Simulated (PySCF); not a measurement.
# TaCl₆−: NMR shieldings

What do calculations give for the NMR shieldings of TaCl₆− (`[Cl][Ta-]([Cl])([Cl])([Cl])([Cl])[Cl]`)?

Computed with PySCF 2.14.0 and routines of our own; the level stands in each step. Atoms count from 0.

1 further run of the same task is left out (for a known fault of the program).

### Step 1. The starting structure

7 atoms, charge -1, multiplicity 1; geometry from: GFN2-xTB.

### Step 2. Optimising the geometry at PBE0-D3(BJ)/def2-SVP

The job: settings as JSON, then the geometry in Å.

```
{"job": {"xc": "PBE0", "basis": "def2-SVP", "d3": "d3bj", "grid": 1, "maxiter": 30, "shake": 0.03, "kind": "geom"}, "charge": -1, "multiplicity": 1}
Ta     0.061460    -0.076520     0.012550
Cl    -0.024400    -0.013190     2.350710
Cl    -0.030040     0.011850    -2.382820
Cl     2.456770     0.004410     0.003280
Cl    -2.365140    -0.037110    -0.055780
Cl    -0.031330     2.371560     0.006830
Cl     0.024540    -2.363000    -0.003320
```

On the command line:

```console
$ OMP_NUM_THREADS=1 python heavy_run.py task.json out
```

The driver reads the jobs from task.json and runs them one after another.

Output:

```text
step   0  E = -2816.91613147  max force = 0.038696
step   1  E = -2816.91999866  max force = 0.008835
step   2  E = -2816.91775654  max force = 0.009352
step   3  E = -2816.92038625  max force = 0.005921
step   4  E = -2816.92092111  max force = 0.002195
step   5  E = -2816.92088650  max force = 0.001289
step   6  E = -2816.92100614  max force = 0.000560
step   7  E = -2816.92102716  max force = 0.000255
step   8  E = -2816.92103649  max force = 0.000266
optimisation converged
```

Run time: 1.8 min. Hardware: 1 thread of Arm Neoverse V2, shared host; peak memory 0.61 GiB.

Step by step: (the energy doesn't fall at every step)

```
step  energy from step 0 (eV)  largest force component (eV/Å)
   0                   0.0000                          1.9898
   1                  -0.1052                          0.4543
   2                  -0.0442                          0.4809
   3                  -0.1158                          0.3045
   4                  -0.1303                          0.1129
   5                  -0.1294                          0.0663
   6                  -0.1326                          0.0288
   7                  -0.1332                          0.0131
   8                  -0.1335                          0.0137
```

Distances of close pairs at the start and the end, largest changes first:

```
   bond  before (Å)  after (Å)  change (Å)
Ta0–Cl6       2.287      2.370      +0.084
Ta0–Cl5       2.450      2.370      -0.080
Ta0–Cl4       2.428      2.370      -0.058
Ta0–Cl1       2.341      2.370      +0.030
Ta0–Cl2       2.399      2.370      -0.029
Ta0–Cl3       2.397      2.370      -0.026
```

The next job starts from the end point, and lists it.

```
                         at the end point                value
  point group (found at 0.08 Å tolerance)                   Oh
rotational constants (GHz, main isotopes)  0.644, 0.643, 0.642
```

### Step 3. NMR shieldings: PBE0/pcSseg-1 Ta:us-x2c-TZVPall-2c, spin–orbit

The job: settings as JSON, then the geometry in Å.

```
{"job": {"xc": "PBE0", "basis": {"default": "pcSseg-1", "Ta": "us-x2c-TZVPall-2c"}, "rel": "so", "kind": "hnmr"}, "charge": -1, "multiplicity": 1}
Ta     0.012580    -0.013871    -0.010147
Cl    -0.003028    -0.024213     2.360152
Cl     0.020899    -0.001093    -2.380117
Cl     2.382901     0.007394    -0.002073
Cl    -2.357248    -0.042124    -0.029895
Cl    -0.004942     2.356082     0.004261
Cl     0.040699    -2.384175    -0.010730
```

Method: PBE0/pcSseg-1 Ta:us-x2c-TZVPall-2c GIAO NMR shielding, X2C with spin-orbit coupling, screened-nuclear two-electron part, Gaussian nuclei, gas phase.

Output:

```text
spin-free SCF
coarse grid: 46776 points
cycle   1  E = -18373.0784358626  dE = -1.179e-01  |g| = 1.240e+00  |ddm| = 2.045e+01
cycle   2  E = -18369.7292277834  dE =  3.349e+00  |g| = 4.517e+00  |ddm| = 3.717e+00
cycle   3  E = -18373.3317328857  dE = -3.603e+00  |g| = 2.294e-01  |ddm| = 2.969e+00
cycle   4  E = -18373.3349937081  dE = -3.261e-03  |g| = 1.658e-01  |ddm| = 4.438e-01
cycle   5  E = -18373.3415684546  dE = -6.575e-03  |g| = 2.076e-02  |ddm| = 1.997e-01
cycle   6  E = -18373.3416660809  dE = -9.763e-05  |g| = 5.077e-03  |ddm| = 2.620e-02
cycle   7  E = -18373.3416681966  dE = -2.116e-06  |g| = 1.797e-03  |ddm| = 4.905e-03
final grid: 86032 points
cycle   8  E = -18373.3282005835  dE = -7.209e-06  |g| = 4.778e-03  |ddm| = 6.218e-03
cycle   9  E = -18373.3281692358  dE =  3.135e-05  |g| = 1.296e-02  |ddm| = 1.554e-02
cycle  10  E = -18373.3282055596  dE = -3.632e-05  |g| = 2.245e-04  |ddm| = 1.145e-02
cycle  11  E = -18373.3282055682  dE = -8.629e-09  |g| = 9.724e-05  |ddm| = 3.299e-04
converged SCF energy = -18373.3282055682
two-component SCF
cycle   1  E = -18366.6061449044  dE = -1.837e+04  |FDS-SDF| = 2.996e+02
cycle   2  E = -18384.1323879099  dE = -1.753e+01  |FDS-SDF| = 1.287e+00
cycle   3  E = -18384.1354853817  dE = -3.097e-03  |FDS-SDF| = 5.956e-02
cycle   4  E = -18384.1354859943  dE = -6.126e-07  |FDS-SDF| = 3.760e-02
cycle   5  E = -18384.1355301242  dE = -4.413e-05  |FDS-SDF| = 1.886e-02
cycle   6  E = -18384.1355962284  dE = -6.610e-05  |FDS-SDF| = 4.067e-03
cycle   7  E = -18384.1356015596  dE = -5.331e-06  |FDS-SDF| = 8.280e-04
cycle   8  E = -18384.1356022502  dE = -6.906e-07  |FDS-SDF| = 1.849e-04
cycle   9  E = -18384.1356022732  dE = -2.302e-08  |FDS-SDF| = 3.955e-05
converged, E = -18384.1356022732

Field gradients (au) and densities at the nuclei (bohr^-3)
atom        Vxx        Vyy        Vzz        centre      nuclear mean
  0 Ta    -0.0045    -0.0116     0.0162    1280999.642    1213389.932
  1 Cl    -0.5333    -0.5560     1.0893       2817.080       2817.028
  2 Cl    -0.5325    -0.5552     1.0876       2817.080       2817.029
  3 Cl    -0.5370    -0.5530     1.0899       2817.080       2817.028
  4 Cl    -0.5356    -0.5519     1.0875       2817.080       2817.029
  5 Cl    -0.5393    -0.5479     1.0872       2817.080       2817.029
  6 Cl    -0.5410    -0.5494     1.0904       2817.080       2817.028
without picture change
  0 Ta                           0.0172                   3299433.426

Core orbital energies (eV)
atom   shell        mean    spread
  0 Ta 1s       -67286.599   0.000
  0 Ta 2s       -11593.252   0.000
  0 Ta 3s        -2670.642   0.000
  0 Ta 4s         -551.492   0.000
  0 Ta 5s          -75.882   0.000
  0 Ta 2p1/2    -11073.593   0.000
  0 Ta 2p3/2     -9806.842   0.000
  0 Ta 3p1/2     -2440.168   0.000
  0 Ta 3p3/2     -2165.779   0.000
  0 Ta 4p1/2      -456.131   0.000
  0 Ta 4p3/2      -392.763   0.000
  0 Ta 5p1/2       -47.455   0.000
  0 Ta 5p3/2       -38.587   0.000
  0 Ta 3d3/2     -1778.225   0.000
  0 Ta 3d5/2     -1718.793   0.001
  0 Ta 4d3/2      -236.065   0.000
  0 Ta 4d5/2      -224.299   0.010
  0 Ta 4f5/2       -28.201   0.006
  0 Ta 4f7/2       -26.253   0.006
  1 Cl 1s        -2773.367   0.000
  1 Cl 2s         -257.083   0.000
  1 Cl 3s          -18.996   0.000
  1 Cl 2p1/2      -194.920   0.000
  1 Cl 2p3/2      -193.242   0.058
  2 Cl 1s        -2773.371   0.000
  2 Cl 2s         -257.087   0.000
  2 Cl 3s          -19.000   0.000
  2 Cl 2p1/2      -194.924   0.000
  2 Cl 2p3/2      -193.246   0.058
  3 Cl 1s        -2773.366   0.000
  3 Cl 2s         -257.082   0.000
  3 Cl 3s          -18.995   0.000
  3 Cl 2p1/2      -194.919   0.000
  3 Cl 2p3/2      -193.241   0.058
  4 Cl 1s        -2773.371   0.000
  4 Cl 2s         -257.087   0.000
  4 Cl 3s          -19.000   0.000
  4 Cl 2p1/2      -194.924   0.000
  4 Cl 2p3/2      -193.246   0.058
  5 Cl 1s        -2773.372   0.000
  5 Cl 2s         -257.088   0.000
  5 Cl 3s          -19.001   0.000
  5 Cl 2p1/2      -194.925   0.000
  5 Cl 2p3/2      -193.247   0.058
  6 Cl 1s        -2773.366   0.000
  6 Cl 2s         -257.082   0.000
  6 Cl 3s          -18.994   0.000
  6 Cl 2p1/2      -194.918   0.000
  6 Cl 2p3/2      -193.240   0.058

vertical triplet (scalar unrestricted SCF): 3.536 eV

Shielding tensors (ppm)
atom      isotropic    diamagn.    paramagn.     s11        s22        s33       span
  0 Ta     4956.07     7642.37    -2686.31    4954.85    4956.43    4956.92       2.07
  1 Cl      422.99     1123.05     -700.06     267.52     278.50     722.95     455.43
  2 Cl      422.89     1123.03     -700.14     267.17     278.19     723.32     456.16
  3 Cl      423.00     1123.02     -700.03     269.23     276.93     722.83     453.60
  4 Cl      422.94     1123.06     -700.12     268.70     276.61     723.51     454.81
  5 Cl      422.96     1123.06     -700.10     270.50     274.73     723.67     453.17
  6 Cl      422.98     1123.02     -700.04     271.08     275.15     722.71     451.63
```

It took 13 min on 1 thread of Arm Neoverse V2, shared host; peak memory 2.1 GiB.

In short:

```
                       quantity        value
energy from spin-orbit coupling  -10.8074 Eh
```

Orbitals, density, ELF and potential are computed afterwards from the orbital file.

Frontier orbitals at PBE0/us-x2c-TZVPall-2c+pcSseg-1, with the share of their density that lies nearest to each atom:

```
orbital  energy (eV)                                 lies on
   HOMO        -4.62              4 Cl atoms about 24 % each
   LUMO         0.35  Ta0 68 %; Cl3, Cl4, Cl5 about 6 % each
```

ELF in a plane through or near 2 of the atoms.

Ten even steps from '0' (0.00) to '9' (0.88):
```
0000000000000000000000000000
0000000000000000000000000000
0000000000000000000000000000
0000000000000000000000000000
0000001221000000023332100000
0000235665410001367765420000
0003579999962015899999753000
0014799947995127983279974100
0015899355696237946829975100
0015799734985225897799974100
0004689999852112478998753000
0001244431112342111122210000
0000000000147898631000000000
0000000002699869985100000000
0000000026899537998410000000
0000000025899989987310000000
0000000003467787653100000000
0000000000123333321000000000
0000000000000000000000000000
0000000000000000000000000000
```
The map spans 8.6 Å across and 9.4 Å up, centred on the molecule. Atoms in the plane (x, y in Å): Cl1 (1.6, 0.8), Cl5 (-1.7, 0.7).

log10 of the density (e/Å³) in the same plane.

Ten even steps from '0' (-4.0) to '9' (2.1):
```
0000000000000000000000000000
0000000000000000000000000000
0000000000000000000000000000
0000011111111111122211100000
0001223333322223333333221000
0012334444433333444444332100
0123445566554444566665543210
1234456666655455667766544221
1234566798665555679976554321
1234556676665555666666543221
1123455666555445555555443210
0112334444445555444443332100
0012223334455665554333221000
0000112234556666654332110000
0000011234566776655332100000
0000001234556666654322100000
0000001123444555443321000000
0000000112333444333210000000
0000000001122222221000000000
0000000000001111100000000000
```
The map spans 8.6 Å across and 9.4 Å up, centred on the molecule. Atoms in the plane (x, y in Å): Cl1 (1.6, 0.8), Cl5 (-1.7, 0.7).

On the surface of density 0.002 e/bohr³ the electrostatic potential runs from -4.19 V near Cl6 to -3.32 V near Cl4.

### Step 4. NMR shieldings: PBE0/pcSseg-1 Ta:us-x2c-TZVPall-2c, spin-free

The job: settings as JSON, then the geometry in Å.

```
{"job": {"xc": "PBE0", "basis": {"default": "pcSseg-1", "Ta": "us-x2c-TZVPall-2c"}, "rel": "sf", "kind": "hnmr"}, "charge": -1, "multiplicity": 1}
Ta     0.012580    -0.013871    -0.010147
Cl    -0.003028    -0.024213     2.360152
Cl     0.020899    -0.001093    -2.380117
Cl     2.382901     0.007394    -0.002073
Cl    -2.357248    -0.042124    -0.029895
Cl    -0.004942     2.356082     0.004261
Cl     0.040699    -2.384175    -0.010730
```

Method: PBE0/pcSseg-1 Ta:us-x2c-TZVPall-2c GIAO NMR shielding, spin-free X2C, Gaussian nuclei, gas phase.

Output:

```text
spin-free SCF
coarse grid: 46776 points
cycle   1  E = -18373.0784358626  dE = -1.179e-01  |g| = 1.240e+00  |ddm| = 2.045e+01
cycle   2  E = -18369.7292277834  dE =  3.349e+00  |g| = 4.517e+00  |ddm| = 3.717e+00
cycle   3  E = -18373.3317328857  dE = -3.603e+00  |g| = 2.294e-01  |ddm| = 2.969e+00
cycle   4  E = -18373.3349937081  dE = -3.261e-03  |g| = 1.658e-01  |ddm| = 4.438e-01
cycle   5  E = -18373.3415684546  dE = -6.575e-03  |g| = 2.076e-02  |ddm| = 1.997e-01
cycle   6  E = -18373.3416660809  dE = -9.763e-05  |g| = 5.077e-03  |ddm| = 2.620e-02
cycle   7  E = -18373.3416681966  dE = -2.116e-06  |g| = 1.797e-03  |ddm| = 4.905e-03
final grid: 86032 points
cycle   8  E = -18373.3282005835  dE = -7.209e-06  |g| = 4.778e-03  |ddm| = 6.218e-03
cycle   9  E = -18373.3281692358  dE =  3.135e-05  |g| = 1.296e-02  |ddm| = 1.554e-02
cycle  10  E = -18373.3282055596  dE = -3.632e-05  |g| = 2.245e-04  |ddm| = 1.145e-02
cycle  11  E = -18373.3282055682  dE = -8.629e-09  |g| = 9.724e-05  |ddm| = 3.299e-04
converged SCF energy = -18373.3282055682
check of the scalar solution
cycle   1  E = -18373.3282055680  dE = -1.837e+04  |FDS-SDF| = 9.280e+00
cycle   2  E = -18373.3292191360  dE = -1.014e-03  |FDS-SDF| = 8.260e-03
cycle   3  E = -18373.3292191286  dE =  7.374e-09  |FDS-SDF| = 2.388e-04
cycle   4  E = -18373.3292190988  dE =  2.981e-08  |FDS-SDF| = 4.532e-04
cycle   5  E = -18373.3292191410  dE = -4.217e-08  |FDS-SDF| = 3.108e-05
cycle   6  E = -18373.3292191411  dE = -1.091e-10  |FDS-SDF| = 1.537e-06
converged, E = -18373.3292191411

Field gradients (au) and densities at the nuclei (bohr^-3)
atom        Vxx        Vyy        Vzz        centre      nuclear mean
  0 Ta    -0.0044    -0.0112     0.0156    1275212.758    1207683.762
  1 Cl    -0.5297    -0.5523     1.0820       2817.094       2817.043
  2 Cl    -0.5288    -0.5515     1.0803       2817.094       2817.043
  3 Cl    -0.5333    -0.5493     1.0826       2817.094       2817.043
  4 Cl    -0.5319    -0.5482     1.0801       2817.094       2817.043
  5 Cl    -0.5356    -0.5442     1.0798       2817.094       2817.043
  6 Cl    -0.5373    -0.5457     1.0830       2817.094       2817.043
without picture change
  0 Ta                           0.0174                   3299866.061

Core orbital energies (eV)
atom   shell        mean    spread
  0 Ta 1s       -67298.811   0.000
  0 Ta 2s       -11596.136   0.000
  0 Ta 3s        -2671.560   0.000
  0 Ta 4s         -551.763   0.000
  0 Ta 5s          -75.943   0.000
  0 Ta 2p       -10193.681   0.000
  0 Ta 3p        -2250.309   0.000
  0 Ta 4p         -412.241   0.000
  0 Ta 5p          -41.295   0.000
  0 Ta 3d        -1742.908   0.002
  0 Ta 4d         -229.088   0.015
  0 Ta 4f          -27.185   0.013
  1 Cl 1s        -2773.364   0.000
  1 Cl 2s         -257.082   0.000
  1 Cl 3s          -18.997   0.000
  1 Cl 2p         -193.799   0.090
  2 Cl 1s        -2773.368   0.000
  2 Cl 2s         -257.085   0.000
  2 Cl 3s          -19.001   0.000
  2 Cl 2p         -193.803   0.090
  3 Cl 1s        -2773.364   0.000
  3 Cl 2s         -257.081   0.000
  3 Cl 3s          -18.996   0.000
  3 Cl 2p         -193.798   0.090
  4 Cl 1s        -2773.369   0.000
  4 Cl 2s         -257.086   0.000
  4 Cl 3s          -19.001   0.000
  4 Cl 2p         -193.803   0.090
  5 Cl 1s        -2773.369   0.000
  5 Cl 2s         -257.086   0.000
  5 Cl 3s          -19.002   0.000
  5 Cl 2p         -193.804   0.090
  6 Cl 1s        -2773.363   0.000
  6 Cl 2s         -257.080   0.000
  6 Cl 3s          -18.995   0.000
  6 Cl 2p         -193.797   0.090

Shielding tensors (ppm)
atom      isotropic    diamagn.    paramagn.     s11        s22        s33       span
  0 Ta     1691.12     8726.13    -7035.01    1689.68    1691.54    1692.13       2.45
  1 Cl      422.52     1140.74     -718.22     263.73     275.01     728.81     465.08
  2 Cl      422.44     1140.71     -718.27     263.40     274.73     729.19     465.79
  3 Cl      422.51     1140.71     -718.20     265.47     273.39     728.68     463.21
  4 Cl      422.49     1140.74     -718.25     264.98     273.11     729.38     464.40
  5 Cl      422.52     1140.75     -718.22     266.84     271.18     729.54     462.70
  6 Cl      422.49     1140.71     -718.22     267.37     271.55     728.56     461.19
```

Run time: 3.2 min. Hardware: 1 thread of Arm Neoverse V2, shared host; peak memory 1.6 GiB.

### Step 5. Shieldings side by side

```
                                                   run     Ta0    Cl6    Cl3    Cl1    Cl2    Cl4    Cl5     time
step 3, PBE0/pcSseg-1 Ta:us-x2c-TZVPall-2c, spin–orbit  4956.1  423.0  423.0  423.0  422.9  422.9  423.0   13 min
 step 4, PBE0/pcSseg-1 Ta:us-x2c-TZVPall-2c, spin-free  1691.1  422.5  422.5  422.5  422.4  422.5  422.5  3.2 min
```

### Step 6. Results

| quantity | value |
| --- | --- |
| point group | Oh |
| rotational constants (main isotopes) | 0.64, 0.64, 0.64 GHz |
| energy from spin-orbit coupling (step 3, PBE0/pcSseg-1 Ta:us-x2c-TZVPall-2c, spin–orbit) | -10.8074 Eh |
| shieldings (step 3, PBE0/pcSseg-1 Ta:us-x2c-TZVPall-2c, spin–orbit) | Ta0 4956.1, Cl1 423.0, Cl2 422.9, Cl3 423.0, Cl4 422.9, Cl5 423.0, Cl6 423.0 ppm |
| shieldings (step 4, PBE0/pcSseg-1 Ta:us-x2c-TZVPall-2c, spin-free) | Ta0 1691.1, Cl1 422.5, Cl2 422.4, Cl3 422.5, Cl4 422.5, Cl5 422.5, Cl6 422.5 ppm |

**Reading.** The start was shaken at random, so part of the energy gained undoes that. Over 8 steps the energy fell by 0.133 eV; of the close pairs, Ta0–Cl6 changed most, 2.287 to 2.370 Å. A contracted two-component basis is stiff near heavy nuclei, so the absolute shieldings of the heavy atoms from it are rough. Ta0 moves most between the runs, by 3265 ppm; the labels say what changes from run to run.
